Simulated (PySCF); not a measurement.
# SiHBrF2 (SMILES F[SiH](F)Br) at PBE0/pc-2

What is the vertical ionisation energy of SiHBrF2 at PBE0/pc-2? Input form: a Python script.

The calculation is run with PySCF 2.14.0.

## Step 1: Starting point

SiHBrF2: 5 atoms, total charge 0, spin state singlet. As SMILES, `F[SiH](F)Br`. The shape is that of a PBE0-D4/def2-TZVP optimisation.

Bond lengths: F1–Si2 1.578 Å, Si2–F3 1.578 Å, Si2–Br4 2.183 Å, Si2–H5 1.466 Å. Angles: F1–Si2–F3 107.6°, F1–Si2–Br4 109.1°, F3–Si2–Br4 109.1°, F1–Si2–H5 109.7°, F3–Si2–H5 109.7°, Br4–Si2–H5 111.6°.

## Step 2: The energy at PBE0/pc-2

File job.py:

```python
# F[SiH](F)Br
from pyscf import gto, dft

mol = gto.M(
    atom='''
F     -0.424999    -0.748898     2.894871
Si     0.234704     0.004724     0.086549
F      0.397220     2.979531    -0.032503
Br    -2.790748    -1.282935    -2.403543
H      2.678120    -1.091695    -0.623610
''',
    verbose=3,
    max_memory=1860,
    basis='pc-2',
    charge=0,
    unit='bohr',
)

calc0 = dft.RKS(mol, xc='pbe0')
calc0.grids.level = 4
calc0.conv_tol = 1e-10
calc0.kernel()
if not calc0.converged:
    calc0 = calc0.newton().run(calc0.mo_coeff, calc0.mo_occ)

energy = calc0.e_tot
print('E = %.10f Eh' % energy)
```

The run is started by

```console
$ OMP_NUM_THREADS=1 python job.py
```

Log:

```text
converged SCF energy = -3063.66641705981
E = -3063.6664170598 Eh
```

It took 26 s on 1 thread of Arm Neoverse V2, shared host; peak memory 1 GiB.

## Step 3: The doublet cation at the same level

File job.py:

```python
from pyscf import gto, dft

mol = gto.Mole()
mol.atom = '''
F     -0.424999    -0.748898     2.894871
Si     0.234704     0.004724     0.086549
F      0.397220     2.979531    -0.032503
Br    -2.790748    -1.282935    -2.403543
H      2.678120    -1.091695    -0.623610
'''
mol.spin = 1
mol.verbose = 3
mol.max_memory = 1860
mol.charge = 1
mol.basis = 'pc-2'
mol.unit = 'bohr'
mol.build()

myscf = dft.UKS(mol)
myscf.xc = 'pbe0'
myscf.conv_tol = 1e-10
myscf.grids.level = 4
myscf.kernel()
if not myscf.converged:
    myscf = myscf.newton().run(myscf.mo_coeff, myscf.mo_occ)

e_tot = myscf.e_tot
print(f'total energy: {e_tot:.8f} hartree')
```

The run is started by

```console
$ OMP_NUM_THREADS=1 python job.py
```

Log:

```text
WARN: HOMO -0.538101495147524 >= LUMO -0.537679331857118

converged SCF energy = -3063.23249997674  <S^2> = 0.75447313  2S+1 = 2.0044681
total energy: -3063.23249998 hartree
```

It took 64 s on 1 thread of Arm Neoverse V2, shared host; peak memory 1.1 GiB.

## Step 4: What came out

At PBE0/pc-2:

| quantity | value |
| --- | --- |
| singlet SiHBrF2: total energy | -3063.66642 Eh |
| singlet SiHBrF2: dipole moment | 1.26 D |
| singlet SiHBrF2: HOMO energy | -9.28 eV |
| singlet SiHBrF2: LUMO energy | 0.22 eV |
| singlet SiHBrF2: HOMO–LUMO gap | 9.51 eV |
| doublet cation: total energy | -3063.23250 Eh |
| doublet cation: HOMO energy (highest over α and β) | -16.81 eV |
| doublet cation: LUMO energy (lowest over α and β) | -14.27 eV |
| doublet cation: ⟨S²⟩ | 0.754 |
| vertical ionisation energy (to the doublet cation) | 11.807 eV |

**Reading.** The vertical ionisation energy comes to 11.81 eV (272 kcal/mol). The negative HOMO energy of the first species, 9.28 eV, lies 2.52 eV below that difference. Mulliken charges (singlet SiHBrF2) run from -0.42 on F1 to +1.26 on Si2. Mulliken charges (doublet cation) run from -0.35 on F1 to +1.28 on Si2; they depend strongly on the basis.
